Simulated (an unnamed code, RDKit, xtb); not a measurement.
# C3H10BNSi2: ranking a sample of isomers

Which of a sample of isomers of C3H10BNSi2 is the most stable in the gas at 298.15 K, and what are its properties? The sample is small against all isomers, and the most stable one of this formula need not be in it.

Plan: many cheap relaxations first (GFN2-xTB), then density-functional screening, relaxation at PBE-D3(BJ)/def2-SVP, vibrations (at GFN2-xTB) and a final energy. The numbers are computed, not measured.

## 1. Possible bonding patterns

Isomers were taken from a list of plausible structures; this is a sample, not all of them. That gives 7 candidates.

```csv
label,SMILES,spin
c009,CC#CBN[SiH2][SiH3],singlet
c178,BN[Si@@H]1C=CC[SiH2]1,singlet
c182,[SiH3]N([SiH3])BC1C=C1,singlet
c455,[SiH3]N([SiH3])BC1=CC1,singlet
c539,CB1C=C[SiH2]N1[SiH3],singlet
c842,CB(C#C[SiH3])N[SiH3],singlet
c912,CNB[SiH2]C#C[SiH3],singlet
```

Candidates are built by distance geometry, with a force field where one applies, in up to four conformers (letters a to d).

## 2. Search with GFN2-xTB

All 24 starts are relaxed the same way. One of them, c455a (taken from a list of plausible isomers, embedded by distance geometry and UFF), in full:

File start.xyz:

```xyz
17
c455a
C      1.643417    -0.200188    -1.375318
C      2.628742    -0.463943    -2.452794
C      2.749135     0.619722    -1.551677
B      0.337156    -0.630059    -0.664734
N     -0.143073     0.288273     0.522082
Si    -0.654863    -0.804249     1.832404
Si    -1.630473     1.114247    -0.084916
H     -1.703816    -1.739531     1.374195
H     -1.189141     0.000910     2.928328
H      0.522813    -1.543291     2.331726
H     -2.645917     0.164924    -0.563052
H     -1.293961     2.056649    -1.258147
H     -2.132677     1.964757     0.977718
H     -0.337713    -1.478300    -1.113944
H      2.942645    -1.037498    -3.312240
H      2.552739     1.631446    -1.962941
H      3.568765     0.416971    -0.760474
```

Command:

```bash
$ xtb start.xyz --gfn 2 --opt
```

The log of the run, shortened:

```text
* xtb version 6.7.1
[...]
          :  # basis functions                  50          :
[...]
          :  # electrons                        38          :
[...]
          :  Hamiltonian                  GFN2-xTB          :
[...]
          :  net charge                          0          :
          :  unpaired electrons                  0          :
[...]
   *** convergence criteria satisfied after 14 iterations ***
[...]
   *** GEOMETRY OPTIMIZATION CONVERGED AFTER 61 ITERATIONS ***
[...]
   *** convergence criteria satisfied after 3 iterations ***
[...]
         ::                     SUMMARY                     ::
         :::::::::::::::::::::::::::::::::::::::::::::::::::::
         :: total energy             -19.121703325855 Eh    ::
         :: gradient norm              0.000819569311 Eh/a0 ::
         :: HOMO-LUMO gap              3.768780810779 eV    ::
         ::.................................................::
         :: SCC energy               -19.392646923820 Eh    ::
         :: -> isotropic ES            0.059123294654 Eh    ::
         :: -> anisotropic ES          0.006909804651 Eh    ::
         :: -> anisotropic XC          0.008321091097 Eh    ::
         :: -> dispersion             -0.014168442358 Eh    ::
         :: repulsion energy           0.270943597965 Eh    ::
         :: add. restraining           0.000000000000 Eh    ::
         :: total charge               0.000000000000 e     ::
         :::::::::::::::::::::::::::::::::::::::::::::::::::::
[...]
        19        2.0000           -0.3704942             -10.0817 (HOMO)
        20                         -0.2319940              -6.3129 (LUMO)
[...]
     #   Z          covCN         q      C6AA      α(0)
     1   6          2.860    -0.085    30.123     8.996
     2   6          2.886    -0.041    29.024     8.832
     3   6          3.802    -0.060    21.659     6.626
     4   5          2.801     0.260    17.444     6.980
     5   7          2.478    -0.426    31.185     8.293
     6  14          3.802     0.505    96.715    18.815
     7  14          3.814     0.513    96.501    18.793
     8   1          0.918    -0.099     5.543     3.682
     9   1          0.918    -0.099     5.541     3.682
    10   1          0.920    -0.093     5.338     3.613
    11   1          0.918    -0.113     6.036     3.843
    12   1          0.918    -0.096     5.410     3.638
    13   1          0.918    -0.089     5.185     3.561
    14   1          0.937    -0.126     6.579     4.010
[...]
molecular dipole:
                 x           y           z       tot (Debye)
 q only:       -0.666       0.110       0.302
   full:       -0.392       0.094       0.083       1.045
molecular quadrupole (traceless):
[...]
          | TOTAL ENERGY              -19.121703325855 Eh   |
          | GRADIENT NORM               0.000819569311 Eh/α |
          | HOMO-LUMO GAP               3.768780810779 eV   |
           -------------------------------------------------
[...]
```

## 3. Distinct minima at GFN2-xTB

24 of the 24 relaxations converged; 5 ended on a minimum already found. 19 distinct structures remain:

```csv
label,start,SMILES after,spin,energy (kcal/mol)
c539a,drawn,CB1C=C[SiH2]N1[SiH3],singlet,0.0
c178a,drawn,BN[Si@@H]1C=CC[SiH2]1,singlet,23.9
c178b,drawn,BN[Si@@H]1C=CC[SiH2]1,singlet,24.1
c178c,drawn,BN[Si@@H]1C=CC[SiH2]1,singlet,24.2
c842d,drawn,CB(C#C[SiH3])N[SiH3],singlet,28.8
c842c,drawn,CB(C#C[SiH3])N[SiH3],singlet,29.0
c842b,drawn,CB(C#C[SiH3])N[SiH3],singlet,29.2
c455a,drawn,[SiH3]N([SiH3])BC1=CC1,singlet,32.2
c455d,drawn,[SiH3]N([SiH3])BC1=CC1,singlet,32.3
c009b,drawn,CC#CBN[SiH2][SiH3],singlet,32.9
c009c,drawn,CC#CBN[SiH2][SiH3],singlet,33.2
c009d,drawn,CC#CBN[SiH2][SiH3],singlet,34.2
c182a,drawn,[SiH3]N([SiH3])BC1C=C1,singlet,40.4
c455c,drawn,[SiH3]N([SiH3])BC1=CC1,singlet,41.9
c182b,drawn,[SiH3]N([SiH3])BC1C=C1,singlet,47.7
c912d,drawn,CNB[SiH2]C#C[SiH3],singlet,57.4
c912c,drawn,CNB[SiH2]C#C[SiH3],singlet,57.7
c912b,drawn,CNB[SiH2]C#C[SiH3],singlet,58.6
c912a,drawn,CNB[SiH2]C#C[SiH3],singlet,60.0
```

## 4. Single points on the low minima

A choice of the minima (the low ones first, few conformers of a pattern, up to a cap) and the lowest that fell apart get a single point at r2SCAN-D4/def2-SVP on the tight-binding geometry, and one at HF/STO-3G for comparison. The lowest singlets are also tried as triplets at the same geometry (label ending in t). Within 30 kcal/mol but not screened, among others: c178c, c842b. The first, c539a:

File input.yaml:

```yaml
crystal:
  periodic: [false, false, false]
  atoms:
    - {symbol: C, position_ang: [-1.024514, 1.598328, 1.370180]}
    - {symbol: C, position_ang: [-1.407894, -1.117980, 0.829341]}
    - {symbol: C, position_ang: [-1.705686, -1.950430, -0.175618]}
    - {symbol: B, position_ang: [-1.348073, 0.390092, 0.405925]}
    - {symbol: "N", position_ang: [-1.629524, 0.559836, -0.979493]}
    - {symbol: Si, position_ang: [-1.950837, -0.986377, -1.765890]}
    - {symbol: Si, position_ang: [-1.659174, 2.086870, -1.813100]}
    - {symbol: H, position_ang: [-0.776196, 1.285283, 2.381861]}
    - {symbol: H, position_ang: [-0.192468, 2.190774, 0.992954]}
    - {symbol: H, position_ang: [-1.874182, 2.276564, 1.436493]}
    - {symbol: H, position_ang: [-1.230583, -1.490203, 1.833003]}
    - {symbol: H, position_ang: [-1.786589, -3.022254, -0.055935]}
    - {symbol: H, position_ang: [-0.946231, -1.238397, -2.801205]}
    - {symbol: H, position_ang: [-3.316768, -1.004773, -2.293754]}
    - {symbol: H, position_ang: [-2.679230, 2.952183, -1.211306]}
    - {symbol: H, position_ang: [-0.336827, 2.716185, -1.729404]}
    - {symbol: H, position_ang: [-1.995428, 1.796084, -3.208295]}
basis:
  gaussian:
    orbitals: def2-SVP
total_charge: 0
magnetization:
  spin_polarized: false
hamiltonian:
  xc: {name: r2SCAN}
  dispersion: d4
scf:
  lower_state_search: off
```

Command:

```bash
$ dft run input.yaml --threads 4 --pin off --max-ram 7830MiB --events-out events.jsonl --progress --plain --runs-dir runs
```

The log of the run, shortened:

```text
Warning: RAYON_NUM_THREADS=4 ignored (pool sized by the plan → 4); use --threads N
Functional definition: r2SCAN
  name "r2SCAN"
[...]
1772 factors; their error is unknown
[...]
mean field -21183.76307687 eV, -778.4889342046 hartree, gradient 1.1e-6 eV, S^2 0.000000; 0 other end points of the search recorded, 0 dependent functions left out
reference -21183.76308984 eV, -778.4889346811 hartree; 34, 34 occupied and 122, 122 virtual orbitals, 1772 factors
Total energy: -21183.89496343 eV, -778.4937809465 hartree
Checks for a lower state left out: stability, starts, cluster_reference, orbital_swaps, neighbouring_geometries, increment
```

It took 2.3 s on 4 threads of Arm Neoverse V1, shared host; peak memory 0.22 GiB.

Relative energies in kcal/mol, each column from its lowest structure that stays in one piece:

```csv
label,SMILES,spin,GFN2-xTB,HF/STO-3G,r2SCAN-D4/def2-SVP
c539a,CB1C=C[SiH2]N1[SiH3],singlet,0.0,0.0,0.0
c178b,BN[Si@@H]1C=CC[SiH2]1,singlet,24.1,20.0,25.2
c178a,BN[Si@@H]1C=CC[SiH2]1,singlet,23.9,20.1,25.9
c842d,CB(C#C[SiH3])N[SiH3],singlet,28.8,38.6,34.6
c842c,CB(C#C[SiH3])N[SiH3],singlet,29.0,39.1,35.5
c539at,CB1C=C[SiH2]N1[SiH3],triplet,–,–,81.9
c178bt,BN[Si@@H]1C=CC[SiH2]1,triplet,–,–,119.8
```

## 5. Refinement at PBE-D3(BJ)/def2-SVP

3 candidates are relaxed at PBE-D3(BJ)/def2-SVP (chosen among the lowest in one piece, one conformer a pattern). The first, c539a:

Changes to input.yaml since step 4:

```diff
@@ -7,3 +7,3 @@
     - {symbol: B, position_ang: [-1.348073, 0.390092, 0.405925]}
-    - {symbol: "N", position_ang: [-1.629524, 0.559836, -0.979493]}
+    - {symbol: N, position_ang: [-1.629524, 0.559836, -0.979493]}
     - {symbol: Si, position_ang: [-1.950837, -0.986377, -1.765890]}
@@ -23,9 +23,8 @@
     orbitals: def2-SVP
-total_charge: 0
-magnetization:
-  spin_polarized: false
 hamiltonian:
-  xc: {name: r2SCAN}
-  dispersion: d4
+  xc: pbe
+  dispersion: d3bj
 scf:
-  lower_state_search: off
+  lower_state_search: "off"
+relax:
+  f_tol: 0.006
```

Command:

```bash
$ dft run input.yaml --threads 4 --pin off --max-ram 7830MiB --events-out events.jsonl --progress --plain --runs-dir runs
```

The log of the run, shortened:

```text
Warning: RAYON_NUM_THREADS=4 ignored (pool sized by the plan → 4); use --threads N
[...]
Functional definition: PBE
  name "PBE"
[...]
1772 factors; their error is unknown
[...]
mean field -21172.53372108 eV, -778.0762629908 hartree, gradient 2.5e-6 eV, S^2 0.000000; 0 other end points of the search recorded, 0 dependent functions left out
[...]
reference -21172.53376558 eV, -778.0762646262 hartree; 34, 34 occupied and 122, 122 virtual orbitals, 1772 factors
relax step   1: F+E_penalty+E_count = -21173.02782078 eV  Δ(F+E_penalty+E_count) = +0.000e0 eV  max|allowed force component| = 1.144e0 eV/Å  Δτ_max = 0.0000 Å  (20 SCF iters, accepted)
[...]
relax step  10: F+E_penalty+E_count = -21173.23733252 eV  Δ(F+E_penalty+E_count) = +2.854e-6 eV  max|allowed force component| = 1.419e-1 eV/Å  Δτ_max = 0.1017 Å  (20 SCF iters, rejected (line search))
[...]
Atom 8 at    -1.004599     2.609135     0.943522 Å, force    -0.000009    -0.002326     0.001316 eV/Å
Atom 9 at    -1.817389     1.629114     2.208005 Å, force     0.003568    -0.000142    -0.004291 eV/Å
Atom 10 at    -1.370056    -1.446930     1.895993 Å, force     0.004070    -0.000405    -0.000757 eV/Å
Atom 11 at    -1.904831    -3.069290     0.007624 Å, force    -0.001663     0.000054     0.000243 eV/Å
Atom 12 at    -0.921321    -1.367061    -2.793852 Å, force    -0.000213     0.000391    -0.000815 eV/Å
Atom 13 at    -3.297668    -1.057231    -2.385916 Å, force    -0.000138    -0.000399     0.000819 eV/Å
Atom 14 at    -2.587817     3.086356    -1.354539 Å, force     0.000116    -0.000280    -0.000454 eV/Å
Atom 15 at    -0.201633     2.777518    -1.765054 Å, force    -0.000111     0.000015     0.000220 eV/Å
Atom 16 at    -1.839059     1.843126    -3.325379 Å, force    -0.000666     0.000110     0.000391 eV/Å
Dipole moment:     0.000825    -0.087592     0.072745 e Å
Checks for a lower state left out: stability, starts, cluster_reference, orbital_swaps, neighbouring_geometries, increment
```

Wall time 68 s (4 threads of Arm Neoverse V1, shared host); peak memory 0.22 GiB.

Energy change by step (eV): 0.0000, -0.1936, -0.2086, -0.2089, -0.2090, -0.2092, -0.2093, -0.2094, -0.2095, -0.2095, -0.2032, -0.2099, -0.2104, -0.2109, -0.2116, -0.2122, -0.2134, -0.2145, -0.2042, -0.2056, -0.2155, -0.2167, -0.2178, -0.2182, -0.2199, -0.2206, -0.2212, -0.2220, -0.2223, -0.2222.

After the run. Some bond lengths: C2–C3 1.362 Å, C1–B4 1.578 Å, C2–B4 1.589 Å, B4–N5 1.444 Å, C3–Si6 1.873 Å, N5–Si6 1.785 Å, N5–Si7 1.767 Å, C1–H8 1.112 Å, C1–H9 1.109 Å, C1–H10 1.112 Å, C2–H11 1.107 Å, C3–H12 1.103 Å, Si6–H13 1.506 Å, Si6–H14 1.506 Å, Si7–H15 1.504 Å, Si7–H16 1.504 Å. Some angles: C2–C3–Si6 107.8°, C3–C2–B4 115.2°, C1–B4–C2 123.5°, C1–B4–N5 124.3°, C2–B4–N5 112.2°, B4–N5–Si6 108.9°, B4–N5–Si7 125.1°, Si6–N5–Si7 126.0°, C3–Si6–N5 95.9°, C2–C3–H12 123.9°.

## 6. The relaxed candidates

```csv
label,spin,r2SCAN-D4/def2-SVP (kcal/mol),"PBE-D3(BJ)/def2-SVP, relaxed (kcal/mol)",time
c539a,singlet,0.0,0.0,68 s
c178b,singlet,25.2,21.0,50 s
c842d,singlet,34.6,35.0,17 s
```

c539a: Some bond lengths: C2–C3 1.362 Å, C1–B4 1.578 Å, C2–B4 1.589 Å, B4–N5 1.444 Å, C3–Si6 1.873 Å, N5–Si6 1.785 Å, N5–Si7 1.767 Å, C1–H8 1.112 Å, C1–H9 1.109 Å, C1–H10 1.112 Å, C2–H11 1.107 Å, C3–H12 1.103 Å, Si6–H13 1.506 Å, Si6–H14 1.506 Å, Si7–H15 1.504 Å, Si7–H16 1.504 Å. Some angles: C2–C3–Si6 107.8°, C3–C2–B4 115.2°, C1–B4–C2 123.5°, C1–B4–N5 124.3°, C2–B4–N5 112.2°, B4–N5–Si6 108.9°, B4–N5–Si7 125.1°, Si6–N5–Si7 126.0°, C3–Si6–N5 95.9°, C2–C3–H12 123.9°.

c178b: Some bond lengths: C1–C2 1.358 Å, C2–C3 1.514 Å, B4–N5 1.406 Å, C1–Si6 1.883 Å, N5–Si6 1.789 Å, C3–Si7 1.924 Å, Si6–Si7 2.344 Å, B4–H8 1.222 Å, B4–H9 1.218 Å, N5–H10 1.025 Å, Si6–H11 1.505 Å, C1–H12 1.104 Å, C2–H13 1.108 Å, C3–H14 1.114 Å, C3–H15 1.111 Å, Si7–H16 1.507 Å. Some angles: C1–C2–C3 124.9°, C2–C1–Si6 117.5°, C2–C3–Si7 110.2°, B4–N5–Si6 124.5°, C1–Si6–N5 112.8°, C1–Si6–Si7 91.7°, N5–Si6–Si7 114.9°, C3–Si7–Si6 93.6°, C1–C2–H13 119.3°, C3–C2–H13 115.8°.

c842d: Bond lengths: C2–C3 1.239 Å, C1–B4 1.581 Å, C2–B4 1.546 Å, B4–N5 1.421 Å, C3–Si6 1.835 Å, N5–Si7 1.779 Å, C1–H8 1.109 Å, C1–H9 1.111 Å, C1–H10 1.111 Å, Si6–H11 1.503 Å, Si6–H12 1.503 Å, Si6–H13 1.503 Å, N5–H14 1.025 Å, Si7–H15 1.504 Å, Si7–H16 1.501 Å, Si7–H17 1.501 Å. Some angles: C2–C3–Si6 179.6°, C3–C2–B4 179.3°, C1–B4–C2 120.6°, C1–B4–N5 122.8°, C2–B4–N5 116.6°, B4–N5–Si7 125.8°, B4–C1–H8 113.8°, B4–C1–H9 110.3°, B4–C1–H10 110.3°, B4–N5–H14 117.2°.

(Part 1 of 2 ends here.)
